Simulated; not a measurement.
# TaV2: one candidate structure, part 2 of 3

Where does TaV2 go from the start given, Ti2Pd type (I4/mmm, No. 139)?

DFT PBE, scalar-relativistic, plane waves, PAW. Earlier steps stand in the parts before.

### 3 A loose first relaxation

Input file input.yaml:

```yaml
crystal:
  lattice:
    - [-1.545694261, 1.545694261, 5.0292589321]
    - [1.545694261, -1.545694261, 5.0292589321]
    - [1.545694261, 1.545694261, -5.0292589321]
  atoms:
    - { symbol: Ta, position: [0.0, 0.0, 0.0] }
    - { symbol: V, position: [0.34, 0.34, 0.0] }
    - { symbol: V, position: [0.66, 0.66, 0.0] }
basis:
  ecutwfc: 420
kpoints:
  mp_grid: { grid: [8, 8, 8] }
hamiltonian:
  xc: pbe
scf:
  occupations: { method: gaussian, width: 0.1 }
  lower_state_search: "off"
output:
  forces: true
  stress: true
  eigenvalues: true
relax:
  adjacent_minimum: "off"
  f_tol: 0.04
  max_steps: 70
  cell: { stress_tol: 0.4 }
```

Started as:

```console
$ dft run input.yaml --threads 1 --pin off --max-ram 2560MiB --backend cpu --events-out ev --progress --plain --runs-dir out
```

Log:

```text
Warning: RAYON_NUM_THREADS=1 ignored (pool sized by the plan → 1); use --threads N
basis.fft_grid_basis auto: the FFT boxes are laid along the combinations [[1, 0, 1], [0, 1, 1], [0, 0, 1]] of the cell's own vectors, 3.091, 3.091 and 5.484 Å long. The dense box has 24×24×40 points. Along the cell's own vectors, as sized, it would have 40×40×40, 2.78 times as many. Of the 16 symmetry operations that the crystal satisfies within crystal.symmetry.tolerance (time reversal apart; of a slab, those that keep its plane) the dense box along the cell's own vectors carries 16, and the one as laid loses 12 of those. basis.fft_grid_basis: typed keeps the cell's own vectors: state it where this run's energies or levels are differenced outside the engine with another run's, or held beside a run that keeps those vectors.
Engine: dft, aarch64-unknown-linux-gnu
Pseudopotentials: kind: paw
Pseudopotential: Ta, paw, valence charge 13, recommended cutoff 420 eV (normal), Ta.paw
Pseudopotential: V, paw, valence charge 13, recommended cutoff 420 eV (normal), V.paw
Functional definition: PBE
  parameter kappa = 0.804
  parameter beta = 0.06672455060314922
  exchange = pbe_x(kappa = kappa, mu = beta*pi^2/3)
  correlation = pbe_c(beta = beta)
Crystal: 3 atoms, lattice volume = 48.063 Å³
Basis set: ecut = 420 eV, 957 PW (Γ), FFT grids on a1+a3, a2+a3, a3, exchange–correlation on 48×48×80 points (8 copies of the dense FFT grid, shifted against one another)
Bands: 24, of which v1, the nominal top of the filled ones, is band 20 counted from 1 (19 counted from 0)
Symmetry: 16 space group operations
Space group: I4/mmm (ITA 139), of the structure as read, at distance tolerance 3.6e-5 Å
k-points: 59 of 512
Non-local potential: Ta, projectors of the file, l = 0: 3, l = 1: 2, l = 2: 2, l = 3: 1
Non-local potential: V, projectors of the file, l = 0: 3, l = 1: 2, l = 2: 3, l = 3: 1
PAW form: soft (Blöchl's): semilocal exchange-correlation on the pseudo side does not see the compensation charge
PAW one-centre angular grid: Ta, 590 points (default); XC on 64 Gauss nodes
PAW one-centre angular grid: V, 590 points (default); XC on 64 Gauss nodes
Initial density: superposition of atomic densities (neutral atoms: chi_scale 0, normalization atom), corrected by the library's trained network
Initial wavefunctions: pseudopotential atomic-orbital guess
Functional: x = pbe(κ = 0.804, μ = 0.2195149727645171), c = pbe(β = 0.06672455060314922)
SCF iter   1: F=—  HF=-15756.666600 eV  |F-HF|=—  |Δ(HF+E_count)|=         —  Δρ=1.33e-2  dr2=2.07e-1  ethr=1.77e-3  ⟨swp⟩=4.1  Hψ=5026  notcnv=0
preconditioner: auto → Kerker (q_TF=auto, 2.635 Å⁻¹)  [metal: Δε(μ)=0.007 eV  Ē_g=3.066 eV  σ=0.100 eV  W_gap=0.04  n_scr=12 (ndim 8)  ℏωp=20.7 eV  f_vac=0.000  D(μ)=5.47/eV (n_scr^D=62)]
SCF iter   2: F=—  HF=-15756.650493 eV  |F-HF|=—  |Δ(HF+E_count)|=   1.61e-2  Δρ=2.59e-3  dr2=1.15e-2  ethr=5.32e-4  ⟨swp⟩=2.0  Hψ=2117  notcnv=0  defer=10
SCF iter   3: F=—  HF=-15756.649321 eV  |F-HF|=—  |Δ(HF+E_count)|=   1.17e-3  Δρ=9.71e-4  dr2=1.08e-3  ethr=2.94e-5  ⟨swp⟩=1.9  Hψ=1631  notcnv=0  defer=10
SCF iter   4: F=—  HF=-15756.649218 eV  |F-HF|=—  |Δ(HF+E_count)|=   1.02e-4  Δρ=2.60e-4  dr2=3.00e-5  ethr=2.78e-6  ⟨swp⟩=2.0  Hψ=1780  notcnv=0  defer=10
SCF iter   5: F=—  HF=-15756.649218 eV  |F-HF|=—  |Δ(HF+E_count)|=   1.41e-7  Δρ=5.67e-5  dr2=2.32e-6  ethr=7.70e-8  ⟨swp⟩=2.0  Hψ=1805  notcnv=0  defer=10
SCF iter   6: F=-15756.649218 eV  HF=-15756.649218 eV  |F-HF|=3.33e-8  |Δ(HF+E_count)|=   4.07e-8  Δρ=1.03e-5  dr2=4.94e-8  ethr=2.56e-10  ⟨swp⟩=3.9  Hψ=5553  notcnv=0
the search or the solves at the SCF's close seem to have found levels that the self-consistency loop had missed (the run counts 1). By its estimate they hold under 1e-12 electrons; where the run keeps them, the occupations were computed again with them
SCF 1 converged in 6 iterations: F = -15756.649218 eV  dr2 = 4.94e-8
relax step   1: F+E_penalty+E_count = -15756.64921826 eV  Δ(F+E_penalty+E_count) = +0.000e0 eV  max|allowed force component| = 1.175e0 eV/Å  Δτ_max = 0.0000 Å  P = -6.331 GPa  Ω = 48.063 Å³  (6 SCF iters, dr2 threshold 1.00e-7 eV, accepted)
Crystal: 3 atoms, lattice volume = 45.216 Å³
Basis set: ecut = 420 eV, 883 PW (Γ), FFT grids on a1+a3, a2+a3, a3, exchange–correlation on 48×48×80 points (8 copies of the dense FFT grid, shifted against one another)
Initial density: handed on by an earlier stage of this run
Initial wavefunctions: those handed on with the density
SCF iter   1: F=—  HF=-15757.168222 eV  |F-HF|=—  |Δ(HF+E_count)|=         —  Δρ=3.25e-2  dr2=1.54e0  ethr=3.10e-3  ⟨swp⟩=6.6  Hψ=6514  notcnv=0
preconditioner: auto → Kerker (q_TF=auto, 2.662 Å⁻¹)  [metal: Δε(μ)=0.005 eV  Ē_g=3.341 eV  σ=0.100 eV  W_gap=0.03  n_scr=12 (ndim 8)  ℏωp=21.4 eV  f_vac=0.000  D(μ)=4.40/eV (n_scr^D=54)]
SCF iter   2: F=—  HF=-15757.031770 eV  |F-HF|=—  |Δ(HF+E_count)|=   1.36e-1  Δρ=1.33e-2  dr2=2.82e-1  ethr=3.10e-3  ⟨swp⟩=2.1  Hψ=2088  notcnv=0  defer=9
SCF iter   3: F=—  HF=-15756.990481 eV  |F-HF|=—  |Δ(HF+E_count)|=   4.13e-2  Δρ=3.01e-3  dr2=1.18e-2  ethr=7.23e-4  ⟨swp⟩=2.1  Hψ=1930  notcnv=0  defer=9
SCF iter   4: F=—  HF=-15756.988119 eV  |F-HF|=—  |Δ(HF+E_count)|=   2.36e-3  Δρ=1.01e-3  dr2=6.27e-4  ethr=3.03e-5  ⟨swp⟩=2.0  Hψ=1768  notcnv=0  defer=9
SCF iter   5: F=—  HF=-15756.987973 eV  |F-HF|=—  |Δ(HF+E_count)|=   1.46e-4  Δρ=2.25e-4  dr2=3.50e-5  ethr=1.61e-6  ⟨swp⟩=2.0  Hψ=1836  notcnv=0  defer=9
SCF iter   6: F=—  HF=-15756.987975 eV  |F-HF|=—  |Δ(HF+E_count)|=   1.79e-6  Δρ=4.95e-5  dr2=1.24e-6  ethr=8.97e-8  ⟨swp⟩=2.0  Hψ=1755  notcnv=0  defer=9
SCF iter   7: F=-15756.987974 eV  HF=-15756.987975 eV  |F-HF|=1.83e-7  |Δ(HF+E_count)|=   2.55e-7  Δρ=1.83e-5  dr2=2.54e-7  ethr=7.69e-10  ⟨swp⟩=5.9  Hψ=6165  notcnv=0
SCF 2 converged in 7 iterations: F = -15756.987974 eV  dr2 = 2.54e-7
relax step   2: F+E_penalty+E_count = -15756.98797440 eV  Δ(F+E_penalty+E_count) = -3.388e-1 eV  max|allowed force component| = 5.783e-1 eV/Å  Δτ_max = 0.1169 Å  P = +0.642 GPa  Ω = 45.216 Å³  energy of the carried Pulay correction = +1.203e-3 eV  (7 SCF iters, dr2 threshold 3.00e-7 eV, accepted)
Crystal: 3 atoms, lattice volume = 45.394 Å³
Basis set: ecut = 420 eV, 907 PW (Γ), FFT grids on a1+a3, a2+a3, a3, exchange–correlation on 48×48×80 points (8 copies of the dense FFT grid, shifted against one another)
iter 1 solved again at ethr=2.93e-3 eV; its pass at ethr=3.10e-3 eV (dr2=1.14e0 eV) is discarded
SCF iter   1: F=—  HF=-15757.130322 eV  |F-HF|=—  |Δ(HF+E_count)|=         —  Δρ=3.02e-2  dr2=1.15e0  ethr=2.93e-3  ⟨swp⟩=1.0  Hψ=9083  notcnv=0
preconditioner: auto → Kerker (q_TF=auto, 2.660 Å⁻¹)  [metal: Δε(μ)=0.017 eV  Ē_g=3.343 eV  σ=0.100 eV  W_gap=0.10  n_scr=10 (ndim 8)  ℏωp=21.3 eV  f_vac=0.000  D(μ)=4.60/eV (n_scr^D=62)]
SCF iter   2: F=—  HF=-15757.035609 eV  |F-HF|=—  |Δ(HF+E_count)|=   9.47e-2  Δρ=1.16e-2  dr2=2.01e-1  ethr=2.93e-3  ⟨swp⟩=2.1  Hψ=1714  notcnv=0
SCF iter   3: F=—  HF=-15757.010671 eV  |F-HF|=—  |Δ(HF+E_count)|=   2.49e-2  Δρ=2.37e-3  dr2=6.23e-3  ethr=5.16e-4  ⟨swp⟩=2.2  Hψ=1926  notcnv=0  defer=3
SCF iter   4: F=—  HF=-15757.009529 eV  |F-HF|=—  |Δ(HF+E_count)|=   1.14e-3  Δρ=8.32e-4  dr2=4.06e-4  ethr=1.60e-5  ⟨swp⟩=1.8  Hψ=1786  notcnv=0  defer=3
SCF iter   5: F=—  HF=-15757.009438 eV  |F-HF|=—  |Δ(HF+E_count)|=   9.17e-5  Δρ=1.85e-4  dr2=2.15e-5  ethr=1.04e-6  ⟨swp⟩=2.0  Hψ=1825  notcnv=0  defer=3
SCF iter   6: F=—  HF=-15757.009434 eV  |F-HF|=—  |Δ(HF+E_count)|=   4.10e-6  Δρ=3.90e-5  dr2=6.77e-7  ethr=5.52e-8  ⟨swp⟩=2.0  Hψ=1720  notcnv=0  defer=3
SCF iter   7: F=-15757.009433 eV  HF=-15757.009433 eV  |F-HF|=8.92e-8  |Δ(HF+E_count)|=   1.85e-7  Δρ=1.44e-5  dr2=1.36e-7  ethr=7.69e-10  ⟨swp⟩=5.8  Hψ=6349  notcnv=0
SCF 3 converged in 7 iterations: F = -15757.009433 eV  dr2 = 1.36e-7
relax step   3: F+E_penalty+E_count = -15757.00943327 eV  Δ(F+E_penalty+E_count) = -2.146e-2 eV  max|allowed force component| = 4.046e-1 eV/Å  Δτ_max = 0.0918 Å  P = -0.031 GPa  Ω = 45.394 Å³  energy of the carried Pulay correction = +1.125e-3 eV  (7 SCF iters, dr2 threshold 3.00e-7 eV, accepted)
Crystal: 3 atoms, lattice volume = 45.421 Å³
Basis set: ecut = 420 eV, 899 PW (Γ), FFT grids on a1+a3, a2+a3, a3, exchange–correlation on 48×48×80 points (8 copies of the dense FFT grid, shifted against one another)
iter 1 solved again at ethr=5.57e-4 eV; its pass at ethr=3.10e-3 eV (dr2=2.17e-1 eV) is discarded
SCF iter   1: F=—  HF=-15757.048259 eV  |F-HF|=—  |Δ(HF+E_count)|=         —  Δρ=1.31e-2  dr2=2.15e-1  ethr=5.57e-4  ⟨swp⟩=1.0  Hψ=7851  notcnv=0
preconditioner: auto → Kerker (q_TF=auto, 2.660 Å⁻¹)  [metal: Δε(μ)=0.017 eV  Ē_g=3.404 eV  σ=0.100 eV  W_gap=0.10  n_scr=10 (ndim 8)  ℏωp=21.3 eV  f_vac=0.000  D(μ)=4.69/eV (n_scr^D=62)]
SCF iter   2: F=—  HF=-15757.031165 eV  |F-HF|=—  |Δ(HF+E_count)|=   1.71e-2  Δρ=4.70e-3  dr2=3.36e-2  ethr=5.52e-4  ⟨swp⟩=1.8  Hψ=1575  notcnv=0
SCF iter   3: F=—  HF=-15757.026961 eV  |F-HF|=—  |Δ(HF+E_count)|=   4.20e-3  Δρ=1.08e-3  dr2=1.55e-3  ethr=8.63e-5  ⟨swp⟩=1.7  Hψ=1520  notcnv=0
SCF iter   4: F=—  HF=-15757.026692 eV  |F-HF|=—  |Δ(HF+E_count)|=   2.70e-4  Δρ=3.61e-4  dr2=7.06e-5  ethr=3.97e-6  ⟨swp⟩=1.9  Hψ=1691  notcnv=0
SCF iter   5: F=—  HF=-15757.026687 eV  |F-HF|=—  |Δ(HF+E_count)|=   4.61e-6  Δρ=6.84e-5  dr2=1.80e-6  ethr=1.81e-7  ⟨swp⟩=2.0  Hψ=1803  notcnv=0
SCF iter   6: F=-15757.026687 eV  HF=-15757.026687 eV  |F-HF|=1.26e-7  |Δ(HF+E_count)|=   1.47e-8  Δρ=1.79e-5  dr2=1.68e-7  ethr=7.69e-10  ⟨swp⟩=6.5  Hψ=6280  notcnv=0
the search or the solves at the SCF's close seem to have found levels that the self-consistency loop had missed (the run counts 1). By its estimate they hold under 1e-12 electrons; where the run keeps them, the occupations were computed again with them
SCF 4 converged in 6 iterations: F = -15757.026687 eV  dr2 = 1.68e-7
relax step   4: F+E_penalty+E_count = -15757.02668698 eV  Δ(F+E_penalty+E_count) = -1.725e-2 eV  max|allowed force component| = 1.376e-2 eV/Å  Δτ_max = 0.0372 Å  P = -0.431 GPa  Ω = 45.421 Å³  energy of the carried Pulay correction = +1.114e-3 eV  (6 SCF iters, dr2 threshold 3.00e-7 eV, accepted)
Crystal: 3 atoms, lattice volume = 45.313 Å³
iter 1 solved again at ethr=4.25e-7 eV; its pass at ethr=3.10e-3 eV (dr2=1.66e-4 eV) is discarded
SCF iter   1: F=—  HF=-15757.026914 eV  |F-HF|=—  |Δ(HF+E_count)|=         —  Δρ=3.28e-4  dr2=1.60e-4  ethr=4.25e-7  ⟨swp⟩=2.6  Hψ=7267  notcnv=0
preconditioner: auto → Kerker (q_TF=auto, 2.661 Å⁻¹)  [metal: Δε(μ)=0.018 eV  Ē_g=3.387 eV  σ=0.100 eV  W_gap=0.10  n_scr=10 (ndim 8)  ℏωp=21.4 eV  f_vac=0.000  D(μ)=4.78/eV (n_scr^D=62)]
SCF iter   2: F=—  HF=-15757.026901 eV  |F-HF|=—  |Δ(HF+E_count)|=   1.34e-5  Δρ=1.54e-4  dr2=3.79e-5  ethr=4.11e-7  ⟨swp⟩=1.1  Hψ=1422  notcnv=0
SCF iter   3: F=—  HF=-15757.026895 eV  |F-HF|=—  |Δ(HF+E_count)|=   5.38e-6  Δρ=3.31e-5  dr2=1.30e-6  ethr=9.71e-8  ⟨swp⟩=1.9  Hψ=1665  notcnv=0
iter 4 did not close the SCF: its close was put off for the readings that it lacked (scf_convergence_deferred on its scf_iter line)
SCF iter   4: F=-15757.026895 eV  HF=-15757.026895 eV  |F-HF|=4.57e-8  |Δ(HF+E_count)|=   2.35e-7  Δρ=1.07e-5  dr2=6.28e-8  ethr=3.33e-9  ⟨swp⟩=2.0  Hψ=1745  notcnv=0
iter 5 did not close the SCF: its close was put off for the readings that it lacked (scf_convergence_deferred on its scf_iter line)
SCF iter   5: F=-15757.026895 eV  HF=-15757.026895 eV  |F-HF|=5.88e-10  |Δ(HF+E_count)|=   1.18e-8  Δρ=1.76e-6  dr2=1.25e-9  ethr=1.61e-10  ⟨swp⟩=2.0  Hψ=1806  notcnv=0
SCF iter   6: F=-15757.026895 eV  HF=-15757.026895 eV  |F-HF|=3.27e-11  |Δ(HF+E_count)|=  1.86e-10  Δρ=5.02e-7  dr2=1.04e-10  ethr=3.21e-12  ⟨swp⟩=1.5  Hψ=3785  notcnv=0
SCF 5 converged in 6 iterations: F = -15757.026895 eV  dr2 = 1.04e-10
relax step   5: F+E_penalty+E_count = -15757.02689502 eV  Δ(F+E_penalty+E_count) = -2.080e-4 eV  max|allowed force component| = 3.614e-3 eV/Å  Δτ_max = 0.0011 Å  P = +0.012 GPa  Ω = 45.313 Å³  energy of the carried Pulay correction = +1.161e-3 eV  (6 SCF iters, dr2 threshold 3.00e-7 eV, accepted)
Basis set: ecut = 420 eV, 899 PW (Γ), FFT grids on a1+a3, a2+a3, a3, exchange–correlation on 48×48×72 points (8 copies of the dense FFT grid, shifted against one another)
Initial wavefunctions: pseudopotential atomic-orbital guess (no wavefunctions were taken with the density)
iter 1 solved again at ethr=2.65e-8 eV; its pass at ethr=3.10e-3 eV (dr2=1.03e-5 eV) is discarded
SCF iter   1: F=—  HF=-15757.025907 eV  |F-HF|=—  |Δ(HF+E_count)|=         —  Δρ=1.35e-4  dr2=9.72e-7  ethr=2.65e-8  ⟨swp⟩=4.2  Hψ=9492  notcnv=0
preconditioner: auto → Kerker (q_TF=auto, 2.661 Å⁻¹)  [metal: Δε(μ)=0.018 eV  Ē_g=3.387 eV  σ=0.100 eV  W_gap=0.10  n_scr=10 (ndim 8)  ℏωp=21.4 eV  f_vac=0.000  D(μ)=4.77/eV (n_scr^D=62)]
SCF iter   2: F=—  HF=-15757.025905 eV  |F-HF|=—  |Δ(HF+E_count)|=   2.82e-6  Δρ=7.41e-5  dr2=5.34e-7  ethr=2.49e-9  ⟨swp⟩=2.0  Hψ=2496  notcnv=0
SCF iter   3: F=—  HF=-15757.025905 eV  |F-HF|=—  |Δ(HF+E_count)|=   5.79e-7  Δρ=1.16e-5  dr2=4.34e-8  ethr=1.37e-9  ⟨swp⟩=2.4  Hψ=2231  notcnv=0
SCF iter   4: F=—  HF=-15757.025905 eV  |F-HF|=—  |Δ(HF+E_count)|=   7.76e-9  Δρ=3.64e-6  dr2=6.66e-9  ethr=1.11e-10  ⟨swp⟩=2.1  Hψ=1775  notcnv=0
iter 5 did not close the SCF: its close was put off for the readings that it lacked (scf_convergence_deferred on its scf_iter line)
SCF iter   5: F=-15757.025905 eV  HF=-15757.025905 eV  |F-HF|=1.82e-12  |Δ(HF+E_count)|=   1.42e-9  Δρ=5.52e-7  dr2=8.43e-11  ethr=1.71e-11  ⟨swp⟩=2.0  Hψ=1715  notcnv=0
SCF iter   6: F=-15757.025905 eV  HF=-15757.025905 eV  |F-HF|=3.64e-12  |Δ(HF+E_count)|=  3.82e-11  Δρ=1.25e-7  dr2=4.91e-12  ethr=1.00e-12  ⟨swp⟩=2.1  Hψ=3950  notcnv=0
SCF 6 converged in 6 iterations: F = -15757.025905 eV  dr2 = 4.91e-12
relax step   6: F+E_penalty+E_count = -15757.02590524 eV  Δ(F+E_penalty+E_count) = +9.898e-4 eV  max|allowed force component| = 3.174e-3 eV/Å  Δτ_max = 0.0000 Å  P = +0.013 GPa  Ω = 45.313 Å³  stress off target by 4.54e-2 GPa  SCF on the basis re-selected at this cell (its energy is not comparable with the rows above)  (6 SCF iters)
basis re-selected at this cell: Δ(F+E_penalty+E_count) = +9.898e-4 eV, ΔP = +0.001 GPa vs the last step (what re-selecting the basis moved, of the pressure what is left beyond the Pulay correction that the steps carried, after the strain that the cell walked since its last selection, with what the two solves' SCF thresholds leave and, on support functions, any second-order correction that the steps lacked; it is no measure of the basis error at this ecutwfc). The dense FFT grid was sized anew with the basis: this SCF ran on 24×24×36 points, the steps before it on 24×24×40, so part of this shift can come from that change (see relax.cell in the input reference). This SCF's stress stands 4.54e-2 GPa from its target on what of the cell is left free (relax.cell.stress_tol is 4.00e-1 GPa) and its largest allowed force component is 3.17e-3 eV/Å (relax.f_tol is 4.00e-2 eV/Å): within both
SCF converged after 6 iterations
Free energy (F): -15757.025905 eV
Harris-Foulkes:  -15757.025905 eV  (|F-HF|=3.64e-12)
Internal energy: -15757.002036 eV  (E = F + TS)
E sigma→0 (E₀):  -15757.013970 eV
Entropy (-TS):   -0.023870 eV (-7.957 meV/atom)
Fermi energy:    17.287380 eV
--- Per-component energies (eV) ---
  E_band       = -391.933992
  E_kinetic    = 1038.477076
  E_local      = -2414.385857  (includes V_loc(G=0)·N_el)
  E_nonlocal   = -76.165266
  E_hartree    = 1051.775186
  E_xc         = -479.325103
  E_vxc        = -534.752775  (∫ρ·V_xc dr)
  E_paw        = -10622.196495  (= ΣΔE_a)
  E_vpaw       = -508.658238  (= ΣTr[D̂ρ^β])
  E_aug_tail   = 0.000639  (compensation charges beyond the density's cutoff)
  E_ewald      = -4255.182215
  E_smearing   = -0.023870  (= −TS)
  E_closure    = -0.000000  (closes the sum)
  Σ components = -15757.025905   (vs F -15757.025905, Δ=0.00e0)
--- Forces (eV/Å), atoms counted from 1 ---
  atom   1  Ta    -0.00000000     0.00000000     0.00000000
  atom   2  V     -0.00000000     0.00000000    -0.00317409
  atom   3  V     -0.00000000     0.00000000     0.00317409
  max |Σ_I F_I| component: 3.47e-18 eV/Å
--- Stress (GPa, compression-positive) ---
       -0.003267       0.000000       0.000000
        0.000000      -0.003267       0.000000
        0.000000      -0.000000       0.045439
  P = ⅓ Tr σ = 0.0130 GPa (0.130 kbar)
--- Band table (eV; the first three rows and the last of 59) ---
  k-point 0: bands = ["-49.8413", "-46.3232", "-46.1507", "-20.2609", "-20.2080", "-20.2080", "-20.0202", "-19.8671", "-19.8671", "-16.3533", "-16.2063", "-16.2063", "10.0745", "14.2285", "15.0437", "15.3281", "15.3416", "17.6935", "17.7446", "17.7446", "18.8638", "18.8638", "19.8917", "19.8917"]
  k-point 1: bands = ["-49.8355", "-46.3083", "-46.1603", "-20.2835", "-20.2378", "-20.2345", "-19.9568", "-19.9019", "-19.8739", "-16.3430", "-16.2614", "-16.2558", "10.7308", "14.6758", "15.3074", "15.4375", "15.4850", "17.4156", "17.4696", "17.7341", "17.9953", "18.3667", "19.1461", "19.6436"]
  k-point 2: bands = ["-49.8218", "-46.2718", "-46.1837", "-20.3202", "-20.2981", "-20.2248", "-20.0083", "-19.8906", "-19.8866", "-16.3809", "-16.3729", "-16.3228", "12.3469", "15.4442", "15.7105", "15.7379", "15.9762", "16.1650", "16.6594", "16.8432", "17.2517", "19.5859", "19.5947", "19.7579"]
  k-point 58: bands = ["-49.8409", "-46.3240", "-46.1507", "-20.2379", "-20.2191", "-20.2191", "-20.0205", "-19.8558", "-19.8558", "-16.3860", "-16.2055", "-16.2055", "11.5615", "12.7963", "13.9986", "14.0594", "17.7054", "17.7054", "17.8151", "17.8151", "17.8244", "18.0369", "18.3609", "19.3335"]
--- Relaxed structure (5 steps of the walk, 5 accepted, 1 SCFs on fresh bases) ---
  F+E_penalty+E_count = -15757.02590524 eV   max|allowed force component| = 3.174e-3 eV/Å   (the final SCF, on the basis selected at the relaxed cell)
  cell:  # Å, volume = 45.3129 Å³
    - [-1.5507566546494393, 1.5507566546494393, 4.710581551717188]
    - [1.5507566546494393, -1.5507566546494393, 4.710581551717188]
    - [1.5507566546494393, 1.5507566546494393, -4.710581551717188]
  atoms:
    - { symbol: Ta, position: [-1.83960672207422e-18, -1.8396067220742188e-18, 4.971007657312451e-34] }
    - { symbol: V, position: [0.3228390709252362, 0.3228390709252362, 1.1136497289987353e-33] }
    - { symbol: V, position: [0.6771609290747638, 0.6771609290747638, 2.512202128739034e-33] }
```

Wall time 24 s (1 thread of Arm Neoverse V1, shared host); peak memory 0.37 GiB.

The steps of the relaxation:

```csv
step,E - E(step 1) (eV/cell),largest force component (eV/Å),pressure (GPa),volume (Å³)
1,0.0000,1.1745,-6.33,48.06
2,-0.3388,0.5783,0.64,45.22
3,-0.3602,0.4046,-0.03,45.39
4,-0.3775,0.0138,-0.43,45.42
5,-0.3777,0.0036,0.01,45.31
6,-0.3767,0.0032,0.01,45.31
```

Step 1 is the start. Step 6 repeats the geometry before it on a plane-wave basis chosen anew for that cell, so its energy need not be comparable with the rows above.

Lengths and angles in the start's conventional setting:

|  | before | after | change |
| --- | --- | --- | --- |
| a (Å) | 3.091 | 3.102 | +0.3 % |
| b (Å) | 3.091 | 3.102 | +0.3 % |
| c (Å) | 10.059 | 9.421 | -6.3 % |
| volume (Å³/atom) | 16.02 | 15.10 | -5.7 % |
| shortest distance (Å) | 2.714 | 2.587 | -4.7 % |
| space group (0.01 Å) | I4/mmm | I4/mmm | same |

Forces and stress were held to the start's 16 operations: a distortion of lower symmetry was not tested.

[end of part 2 of 3]
